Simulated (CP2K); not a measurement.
# GeH2Cl− (SMILES [Cl][GeH2-]) at GFN2-xTB

Aim: the vertical electron affinity of GeH2Cl− at GFN2-xTB, from 2 runs. 

Program for the calculation: CP2K 2026.2.

4 further runs of the same task are left out: 2 that didn't finish, 2 set aside as unsound or not needed.

## Step 1: Starting point

The species is GeH2Cl− (4 atoms), meant as a singlet with charge -1. As SMILES, `[Cl][GeH2-]`. The shape comes from GFN2-xTB, which is rough for such elements, and wasn't checked as a minimum.

Bond lengths: Cl1–Ge2 2.321 Å, Ge2–H3 1.756 Å, Ge2–H4 1.757 Å. Angles: Cl1–Ge2–H3 93.9°, Cl1–Ge2–H4 93.5°, H3–Ge2–H4 86.7°.

## Step 2: Energy and forces at GFN2-xTB

Contents of qs.inp:

```
&FORCE_EVAL
  METHOD Quickstep
  &DFT
    CHARGE -1
    MULTIPLICITY 1
    ! Quickstep
    &QS
      METHOD XTB
      EPS_DEFAULT 1.0E-10
      &XTB
        GFN_TYPE TBLITE
        &TBLITE
          METHOD GFN2
        &END TBLITE
        CHECK_ATOMIC_CHARGES F
      &END XTB
    &END QS
    ! cluster boundary conditions
    &POISSON
      PERIODIC NONE
      POISSON_SOLVER ANALYTIC
    &END POISSON
    ! SCF settings
    &SCF
      SCF_GUESS ATOMIC
      EPS_SCF 1.0E-07
      MAX_SCF 150
      ADDED_MOS 2
      &DIAGONALIZATION
        ALGORITHM STANDARD
      &END DIAGONALIZATION
      &MIXING
        METHOD DIRECT_P_MIXING
        ALPHA 0.4
      &END MIXING
      &SMEAR ON
        METHOD FERMI_DIRAC
        ELECTRONIC_TEMPERATURE [K] 300
      &END SMEAR
    &END SCF
    ! extra output
    &PRINT
      &MOMENTS
        PERIODIC F
        REFERENCE COM
        MAX_MOMENT 1
      &END MOMENTS
      &MO ON
        ENERGIES T
        OCCUPATION_NUMBERS T
        NDIGITS 6
        &EACH
          QS_SCF 0
        &END EACH
        ADD_LAST NUMERIC
      &END MO
      &HIRSHFELD OFF
      &END HIRSHFELD
    &END PRINT
  &END DFT
  &SUBSYS
    ! box in angstrom
    &CELL
      ABC [angstrom] 18.9 17.2 18.5
      PERIODIC NONE
    &END CELL
    &COORD
      UNIT bohr
      Cl    -2.9593489     0.7364830     1.9169760
      Ge     0.0685215    -1.5242531    -0.3096127
      H      0.2870116     0.7257682    -2.7380242
      H      2.6038158     0.0620019     1.1306798
    &END COORD
    &TOPOLOGY
      &CENTER_COORDINATES
      &END CENTER_COORDINATES
    &END TOPOLOGY
  &END SUBSYS
  &PRINT
    &FORCES ON
    &END FORCES
  &END PRINT
&END FORCE_EVAL

&GLOBAL
  PROJECT_NAME qs
  RUN_TYPE ENERGY_FORCE
  PRINT_LEVEL MEDIUM
&END GLOBAL
```

Started as:

```console
$ OMP_NUM_THREADS=1 cp2k.psmp qs.inp > qs.out
```

Log:

```text
CP2K| version string:                                       CP2K version 2026.2
[...]
 GLOBAL| Method name                                                        CP2K
[...]
 GLOBAL| Run type                                                   ENERGY_FORCE
[...]
                             - Atoms:                                          4
[...]
                             - Spherical basis functions:                     20
[...]
 Number of electrons:                                                         14
[...]
  *** SCF run converged in    14 steps ***
[...]
  Fermi energy:                                                -0.00657437665503
[...]
 TB_DIPOLE| Moment [Debye]         -0.72636132      -4.45310513      -0.34603328
 TB_DIPOLE| Derivative [a.u.]       0.00000000       0.00000000       0.00000000
[...]
 ENERGY| Total FORCE_EVAL ( QS ) energy [hartree]             -7.763613068033105
 FORCES| Atomic forces [hartree/bohr]
 FORCES|   Atom     x               y               z               |f|
 FORCES|      1 -8.70672405E-05  6.31150133E-05 -6.58735048E-05   1.26109190E-04
 FORCES|      2  1.94770848E-04 -7.18894977E-05  1.46752397E-04   2.54244074E-04
 FORCES|      3 -8.59444336E-05  1.10441042E-04  4.70304741E-06   1.40020671E-04
 FORCES|      4 -2.17591738E-05 -1.01666558E-04 -8.55819394E-05   1.34661869E-04
 FORCES| Sum     2.17247010E-17  4.14707331E-18  1.83636743E-17
 FORCES| Total atomic force                                       2.87469196E-17
[...]
```

Run time: 0.45 s. Hardware: 1 thread of Arm Neoverse N1, shared host; peak memory 0.14 GiB.

## Step 3: Doublet [GeH2Cl]2−

qs.inp: that of step 2 with these lines changed.

```diff
@@ -3,4 +3,5 @@
   &DFT
-    CHARGE -1
-    MULTIPLICITY 1
+    CHARGE -2
+    MULTIPLICITY 2
+    SPIN_POLARIZED T
     ! Quickstep
@@ -17,3 +18,3 @@
     &END QS
-    ! cluster boundary conditions
+    ! no periodic images
     &POISSON
@@ -22,3 +23,2 @@
     &END POISSON
-    ! SCF settings
     &SCF
@@ -27,3 +27,3 @@
       MAX_SCF 150
-      ADDED_MOS 2
+      ADDED_MOS 8
       &DIAGONALIZATION
@@ -61,3 +61,2 @@
   &SUBSYS
-    ! box in angstrom
     &CELL
@@ -78,2 +77,3 @@
   &END SUBSYS
+  ! extra output
   &PRINT
@@ -85,3 +85,3 @@
 &GLOBAL
-  PROJECT_NAME qs
+  PROJECT qs
   RUN_TYPE ENERGY_FORCE
```

Started as:

```console
$ OMP_NUM_THREADS=1 cp2k.psmp -i qs.inp > qs.out 2>&1
```

Log:

```text
CP2K| version string:                                       CP2K version 2026.2
[...]
 GLOBAL| Method name                                                        CP2K
[...]
 GLOBAL| Run type                                                   ENERGY_FORCE
[...]
                             - Atoms:                                          4
[...]
                             - Spherical basis functions:                     20
[...]
 Number of electrons:                                                          8
[...]
  *** SCF run converged in    20 steps ***
[...]
  Fermi energy:                                                 0.27342486165568
[...]
 TB_DIPOLE| Moment [Debye]         -2.92447131      -6.73517336       0.58386404
 TB_DIPOLE| Derivative [a.u.]       0.00000000       0.00000000       0.00000000
[...]
 ENERGY| Total FORCE_EVAL ( QS ) energy [hartree]             -7.614654955967336
 FORCES| Atomic forces [hartree/bohr]
 FORCES|   Atom     x               y               z               |f|
 FORCES|      1 -6.65972933E-02  5.82684993E-02  5.15013976E-02   1.02385602E-01
 FORCES|      2  4.35516696E-02 -1.08098672E-01 -4.72059688E-02   1.25739709E-01
 FORCES|      3 -3.62265707E-03  2.86221674E-02 -2.83806341E-02   4.04698963E-02
 FORCES|      4  2.66682809E-02  2.12080055E-02  2.40852054E-02   4.17261767E-02
 FORCES| Sum     0.00000000E+00  0.00000000E+00  2.77555756E-17
 FORCES| Total atomic force                                       2.77555756E-17
[...]
```

It took 0.51 s on 1 thread of Arm Neoverse N1, shared host; peak memory 0.14 GiB.

## Step 4: Summary of results

Level: GFN2-xTB.

```
                                              quantity        value
                         singlet GeH2Cl−: total energy  -7.76361 Eh
                          singlet GeH2Cl−: HOMO energy     -4.50 eV
                          singlet GeH2Cl−: LUMO energy      0.74 eV
                        singlet GeH2Cl−: HOMO–LUMO gap      5.24 eV
             singlet GeH2Cl−: largest force on an atom   0.013 eV/Å
                      doublet [GeH2Cl]2−: total energy  -7.61465 Eh
doublet [GeH2Cl]2−: HOMO energy (highest over α and β)      7.30 eV
 doublet [GeH2Cl]2−: LUMO energy (lowest over α and β)      7.58 eV
          doublet [GeH2Cl]2−: largest force on an atom   6.466 eV/Å
   vertical electron affinity (to the doublet dianion)    -4.053 eV
```

In words: The HOMO (doublet [GeH2Cl]2−) lies at positive energy, 7.30 eV: the electron is unbound at this level or held by a compact basis; values depend on the basis.
